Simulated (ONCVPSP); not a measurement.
# An ONCV potential for chlorine, from input to tests

Do these settings give a usable potential? It is generated, then checked for transferability, scattering, ghosts and hardness.

The numbers are computed with ONCVPSP 4.0.1.1 (patched build) (PBE, scalar-relativistic, spin-unpolarised reference atom).

## Step 1: The design

Typed settings, in words:

| Property | Result |
| --- | --- |
| element | chlorine (Cl, Z = 17) |
| type | optimised norm-conserving Vanderbilt (ONCV) |
| frozen core | [He] |
| valence charge | 15 |
| reference configuration | 2s2 2p6 3s2 3p5 |
| partial waves | 2s+3s: rc 0.90 bohr, ncon 4, nbas 8, qcut 15.5 1/bohr, 2 projectors; 2p+3p: rc 0.85 bohr, ncon 4, nbas 7, qcut 15.7 1/bohr, 2 projectors; d scattering state at 0.02 Ha: rc 0.75 bohr, ncon 4, nbas 7, qcut 14 1/bohr, 2 projectors, debl 0.6 Ha |
| local potential | polynomial inside 0.70 bohr (lpopt 5, dvloc0 3 Ha) |
| core correction | not asked for |

The outer shells as boxes (Hund's rule for the drawing; the calculation is spin-unpolarised):

```
[He] core
2s [↑↓]
2p [↑↓][↑↓][↑↓]
3s [↑↓]
3p [↑↓][↑↓][↑ ]
```

## Step 2: Generating the potential

Input file Cl.dat:

```
# ATOM AND REFERENCE CONFIGURATION
# atsym  z   nc   nv     iexc    psfile
  Cl 17.00    1    4        4      upf
#
#   n    l    f
    1    0    2.00
    2    0    2.00
    2    1    6.00
    3    0    2.00
    3    1    5.00
#
# PSEUDOPOTENTIAL AND OPTIMIZATION
# lmax
    2
#
#   l,   rc,      ep,       ncon, nbas, qcut
    0    0.90    0.00    4    8   15.50
    1    0.85    0.00    4    7   15.70
    2    0.75    0.02    4    7   14.00
#
# LOCAL POTENTIAL
# lloc, lpopt,  rc(5),   dvloc0
    4    5    0.70    3.00
#
# VANDERBILT-KLEINMAN-BYLANDER PROJECTORs
# l, nproj, debl
    0    2    0.80
    1    2    3.90
    2    2    0.60
#
# MODEL CORE CHARGE
# icmod, fcfact, rcfact
    0    0.00    0.00
#
# LOG DERIVATIVE ANALYSIS
# epsh1, epsh2, depsh
  -11.00    5.00    0.04
#
# OUTPUT GRID
# rlmax, drl
    6.00    0.01
#
# TEST CONFIGURATIONS
# ncnf
    4
# nvcnf
#   n    l    f
    4
    2    0    2.00
    2    1    6.00
    3    0    2.00
    3    1    4.00
#
    4
    2    0    2.00
    2    1    6.00
    3    0    2.00
    3    1    3.00
#
    4
    2    0    2.00
    2    1    6.00
    3    0    2.00
    3    1    2.00
#
    4
    2    0    2.00
    2    1    6.00
    3    0    1.00
    3    1    6.00
#
```

Launch:

```bash
$ oncvpsp.x < Cl.dat > Cl.out
```

Output in Cl.out (without the consistency checks and plot data):

```text
ONCVPSP  (Optimized Norm-Conservinng Vanderbilt PSeudopotential)
scalar-relativistic version 4.0.1.1, modified

#   n    l    f        energy (Ha)
    1    0    2.00    -1.0110868E+02
    2    0    2.00    -9.2864454E+00
    2    1    6.00    -7.0422518E+00
    3    0    2.00    -7.6041725E-01
    3    1    5.00    -3.1586689E-01

Reference configufation results
  iterations    23
  all-electron total energy (Ha)   -4.61433302D+02

Begin loop to  construct optimized pseudo wave functions
and semi-local pseudopoentials for all angular momenta

Calculating optimized projector #   1

 for l=   0

    Fraction of norm inside rc  0.976861
    Optimizing pswf for qcut=  15.51 a_B^-1,  ecut= 120.27 Ha
    Residual kinetic energy error=  1.79D-08 Ha

    Energy error per electron        Cutoff
         Ha          eV             Ha
         0.01000     0.27211       41.58
         0.00100     0.02721       52.95
         0.00010     0.00272       62.54
         0.00001     0.00027       70.12

Calculating optimized projector #   2

 for l=   0

    Fraction of norm inside rc  0.107332
    Optimizing pswf for qcut=  15.51 a_B^-1,  ecut= 120.27 Ha
    Residual kinetic energy error=  6.85D-07 Ha

    Energy error per electron        Cutoff
         Ha          eV             Ha
         0.01000     0.27211       32.54
         0.00100     0.02721       43.30
         0.00010     0.00272       75.26
         0.00001     0.00027      100.40

Calculating optimized projector #   1

 for l=   1

    Fraction of norm inside rc  0.967461
    Optimizing pswf for qcut=  15.68 a_B^-1,  ecut= 122.95 Ha
    Residual kinetic energy error=  7.21D-05 Ha

    Energy error per electron        Cutoff
         Ha          eV             Ha
         0.01000     0.27211       94.12
         0.00100     0.02721      108.11
         0.00010     0.00272      121.54
         0.00001     0.00027      219.49

Calculating optimized projector #   2

 for l=   1

    Fraction of norm inside rc  0.061791
    Optimizing pswf for qcut=  15.68 a_B^-1,  ecut= 122.95 Ha
    Residual kinetic energy error=  9.53D-05 Ha

    Energy error per electron        Cutoff
         Ha          eV             Ha
         0.01000     0.27211       85.56
         0.00100     0.02721      105.73
         0.00010     0.00272      123.57
         0.00001     0.00027      247.92

   Wellstate for l =  2  n =  3
     eigenvalue =   0.0200
     asymptotic potential =   0.5200
     half-point radius = 89.3460

   Wellstate for l =  2  n =  4
     eigenvalue =   0.6200
     asymptotic potential =   1.1200
     half-point radius =  6.1455

Calculating optimized projector #   1

 for l=   2

    Fraction of norm inside rc  0.000002
    Optimizing pswf for qcut=  14.00 a_B^-1,  ecut=  98.03 Ha
    Residual kinetic energy error=  5.19D-04 Ha

    Energy error per electron        Cutoff
         Ha          eV             Ha
         0.01000     0.27211        0.00
         0.00100     0.02721        0.15

Calculating optimized projector #   2

 for l=   2

    Fraction of norm inside rc  0.018991
    Optimizing pswf for qcut=  14.00 a_B^-1,  ecut=  98.03 Ha
    Residual kinetic energy error=  4.20D-05 Ha

    Energy error per electron        Cutoff
         Ha          eV             Ha
         0.01000     0.27211       32.10
         0.00100     0.02721       61.85
         0.00010     0.00272       88.71
         0.00001     0.00027      125.82

Construct Vanderbilt / Kleinmman-Bylander projectors

B matrix Hermiticity error, ll=   0
   1   2    1.6584E-03

  Orthonormal projector coefficients  4.7364E+00 -2.4650E+00

B matrix Hermiticity error, ll=   1
   1   2    9.6598E-04

  Orthonormal projector coefficients -2.1779E+01 -7.5076E+00

B matrix Hermiticity error, ll=   2
   1   2    5.1039E-08

  Orthonormal projector coefficients -6.2748E+01 -5.7840E+00

Pseudoatom total energy -177.088446

Diagnostic tests using Vanderbilt-Kleinman-Bylander pseudopotentials
  1 or more projectors used as specified by nproj input data

   l    rcore       rmatch      e in        delta e   norm test  slope test

   0   0.9020566   0.9294450  -9.2864454   0.0000373   1.0003652   1.0003126
   0   0.9020566   0.9294450  -0.7604173   0.0000209   1.0000546   1.0000400

   1   0.8547753   0.8807281  -7.0422518  -0.0000061   1.0003061   1.0002981
   1   0.8547753   0.8807281  -0.3158669   0.0000376   1.0000918   1.0000778

   2   0.7538664   0.7767554   0.0200000   0.0001120   1.0001817   1.0001817
   2   0.7538664   0.7767554   0.6200000   0.0001247   1.0001968   1.0001968

 Testing for bound ghosts
   n   l    E NL Schr. Eq   E Basis Diag.   E Cutoff

   1   0       -9.286408       -9.286408    325.10
   2   0       -0.760396       -0.635055    325.10

   2   1       -7.042258       -7.042240    306.71
   3   1       -0.315829       -0.030735    306.71

 Testing for highly-localized positive-energy ghosts
       l    <radius>/rc     E Basis Diag.   E Cutoff

       2        0.774047       85.012757    449.16  WARNING - GHOST(+)

Test configuration 0

   n   l     f        eae           eps        diff
   1   0  2.0000 -101.10868280
   2   0  2.0000   -9.28644538   -9.28640809    3.73D-05
   2   1  6.0000   -7.04225176   -7.04225784   -6.08D-06
   3   0  2.0000   -0.76041725   -0.76039632    2.09D-05
   3   1  5.0000   -0.31586689   -0.31582930    3.76D-05

    Total energies and differences
      AE_ref= -4.61433302D+02  AE_tst= -4.61433302D+02  dif=  0.00D+00
      PS_ref= -1.77088446D+02  PS_tst= -1.77088446D+02  dif= -1.99D-12
      PSP excitation error=  1.99D-12

Test configuration 1

   n   l     f        eae           eps        diff
   1   0  2.0000 -101.58997250
   2   0  2.0000   -9.75782389   -9.75751652    3.07D-04
   2   1  6.0000   -7.51474620   -7.51303112    1.72D-03
   3   0  2.0000   -1.17943899   -1.17943585    3.14D-06
   3   1  4.0000   -0.71388463   -0.71378344    1.01D-04

    Total energies and differences
      AE_ref= -4.61433302D+02  AE_tst= -4.60923400D+02  dif=  5.10D-01
      PS_ref= -1.77088446D+02  PS_tst= -1.76578563D+02  dif=  5.10D-01
      PSP excitation error=  2.00D-05

Test configuration 2

   n   l     f        eae           eps        diff
   1   0  2.0000 -102.16287788
   2   0  2.0000  -10.31132582  -10.31072911    5.97D-04
   2   1  6.0000   -8.07035097   -8.06559498    4.76D-03
   3   0  2.0000   -1.65066312   -1.65067240   -9.28D-06
   3   1  3.0000   -1.16439521   -1.16412884    2.66D-04

    Total energies and differences
      AE_ref= -4.61433302D+02  AE_tst= -4.59988241D+02  dif=  1.45D+00
      PS_ref= -1.77088446D+02  PS_tst= -1.75643507D+02  dif=  1.44D+00
      PSP excitation error=  1.22D-04

Test configuration 3

   n   l     f        eae           eps        diff
   1   0  2.0000 -102.81896836
   2   0  2.0000  -10.93703232  -10.93611394    9.18D-04
   2   1  6.0000   -8.69929363   -8.68997426    9.32D-03
   3   0  2.0000   -2.16371979   -2.16370888    1.09D-05
   3   1  2.0000   -1.65791535   -1.65731390    6.01D-04

    Total energies and differences
      AE_ref= -4.61433302D+02  AE_tst= -4.58580469D+02  dif=  2.85D+00
      PS_ref= -1.77088446D+02  PS_tst= -1.74236050D+02  dif=  2.85D+00
      PSP excitation error=  4.37D-04

Test configuration 4

   n   l     f        eae           eps        diff
   1   0  2.0000 -101.15939060
   2   0  2.0000   -9.33659213   -9.33959650   -3.00D-03
   2   1  6.0000   -7.09176892   -7.09530119   -3.53D-03
   3   0  1.0000   -0.78450552   -0.78451926   -1.37D-05
   3   1  6.0000   -0.33585091   -0.33585581   -4.90D-06

    Total energies and differences
      AE_ref= -4.61433302D+02  AE_tst= -4.60986679D+02  dif=  4.47D-01
      PS_ref= -1.77088446D+02  PS_tst= -1.76641798D+02  dif=  4.47D-01
      PSP excitation error= -2.43D-05
```

Wall time 5.3 s (1 thread of Neoverse-N1, shared host).

Partial waves on a coarse radial grid (AE all-electron, PS pseudo):

```
r (bohr)    2s AE   2s PS   2p AE   2p PS
   0.045  -0.7326  0.3028  0.2200  0.0644
   0.090  -0.4305  0.5911  0.6101  0.2439
   0.135   0.1476  0.8514  0.9737  0.5091
   0.180   0.6949  1.0726  1.2450  0.8160
   0.225   1.1115  1.2471  1.4161  1.1167
   0.270   1.3820  1.3706  1.4988  1.3688
   0.315   1.5246  1.4425  1.5117  1.5422
   0.360   1.5677  1.4656  1.4737  1.6232
   0.405   1.5391  1.4453  1.4012  1.6143
   0.450   1.4630  1.3895  1.3073  1.5322
   0.495   1.3576  1.3064  1.2018  1.3997
   0.540   1.2370  1.2046  1.0918  1.2422
   0.585   1.1110  1.0925  0.9824  1.0815
   0.630   0.9864  0.9768  0.8770  0.9325
   0.675   0.8676  0.8631  0.7778  0.8031
   0.720   0.7571  0.7552  0.6859  0.6944
   0.765   0.6564  0.6557  0.6021  0.6037
   0.810   0.5660  0.5657  0.5264  0.5263
   0.855   0.4858  0.4856  0.4586  0.4585
   0.900   0.4155  0.4153  0.3986  0.3985
   0.945   0.3542  0.3541  0.3456  0.3455
   0.990   0.3011  0.3010  0.2990  0.2989
   1.035   0.2552  0.2551  0.2582  0.2581
   1.080   0.2159  0.2158  0.2226  0.2225
   1.125   0.1822  0.1821  0.1915  0.1915
   1.170   0.1535  0.1534  0.1646  0.1645
```

## Step 3: The configuration tests of the same run

Excitation and ionisation energies from 2s2 2p6 3s2 3p5, with the error of the potential.

```csv
valence configuration,charge,ΔE all-electron (eV),error AE − PS (meV)
2s2 2p6 3s2 3p4,+1,13.875,+0.5
2s2 2p6 3s2 3p3,+2,39.322,+3.3
2s2 2p6 3s2 3p2,+3,77.630,+12
2s2 2p6 3s1 3p6,0,12.153,-0.7
```

## Step 4: Scattering by logarithmic derivatives

Taken from the files of the generation run. The phase is arctan(r·R′/R) of the radial function R, unwrapped, with energies in Ha. A pole is an energy at which the radial function vanishes at the test radius. The pseudo phase is shifted by a multiple of π to meet the all-electron one at the reference energy. Levels narrower than the energy grid can be missing from the poles. The last column is the largest difference on the grid between −0.5 and +0.5 Ha.

```tsv
channel	radius (bohr)	reference (Ha)	poles AE	poles PS	window around the reference with phases within 0.05 rad (Ha)	largest difference near zero (rad)
s	0.91	-0.76	-8.69	-8.69	the whole range	0.000
p	0.87	-0.32	-6.35	-6.35	the whole range	0.000
d	0.76	0.02	none	none	the whole range	0.000
```

Phases (rad) along the scan:

```
E (Ha)    p AE    p PS    d AE    d PS
-10.96   1.094   1.094   1.200   1.200
-10.08   1.004   1.004   1.180   1.180
 -9.20   0.822   0.823   1.158   1.158
 -8.32   0.278   0.279   1.132   1.132
 -7.44  -0.987  -0.987   1.101   1.101
 -6.56  -1.512  -1.512   1.065   1.065
 -5.68  -1.703  -1.703   1.022   1.022
 -4.80  -1.814  -1.814   0.968   0.968
 -3.92  -1.903  -1.903   0.900   0.900
 -3.04  -1.991  -1.991   0.814   0.814
 -2.16  -2.090  -2.090   0.701   0.701
 -1.28  -2.217  -2.217   0.550   0.550
 -0.40  -2.389  -2.389   0.350   0.350
  0.48  -2.637  -2.637   0.096   0.096
  1.36  -2.979  -2.978  -0.195  -0.195
  2.24  -3.378  -3.376  -0.481  -0.481
  3.12  -3.733  -3.730  -0.724  -0.724
  4.00  -3.992  -3.989  -0.912  -0.912
  4.88  -4.169  -4.166  -1.055  -1.055
```

## Step 5: Convergence and ghost test

From the same output: the cutoffs (Ha) at which the residual kinetic energy of the hardest occupied pseudo-wave falls to 1 and 0.1 mHa per electron are 108 Ha and 124 Ha.

The program's own ghost test: no bound ghost flagged; GHOST(+) flagged for d at 2313.3 eV.

Cutoff (Ha) at which the first wave of each channel reaches a given error (Ha per electron):

```
  error     s      p      d
1.0e-02  41.6   94.1    0.0
3.2e-03  47.2  101.4    0.0
1.0e-03  52.9  108.1    0.1
3.2e-04  58.0  114.2  313.3
```

## Step 6: What came out

| quantity | value |
| --- | --- |
| cutoffs for 1 and 0.1 mHa per electron, occupied waves | 108 Ha and 124 Ha |
| bound ghosts | none found |
| GHOST(+) flags | d at 2313 eV |
| largest test error (AE − PS) | +12 meV, for 2s2 2p6 3s2 3p2 |
| largest phase difference near zero energy, channels read | 0.000 rad |

**Reading.** The worst unpolarised test, 2s2 2p6 3s2 3p2, is off by 12 meV on 77.6 eV; by total energies transferability rates as good. By its cutoff, 108 Ha for the looser tolerance, it is very hard. No bound ghost shows below the valence levels. Near zero energy the phases of the channels with partial waves agree within 0.001 rad. The program also flags highly localised states, GHOST(+) (d).
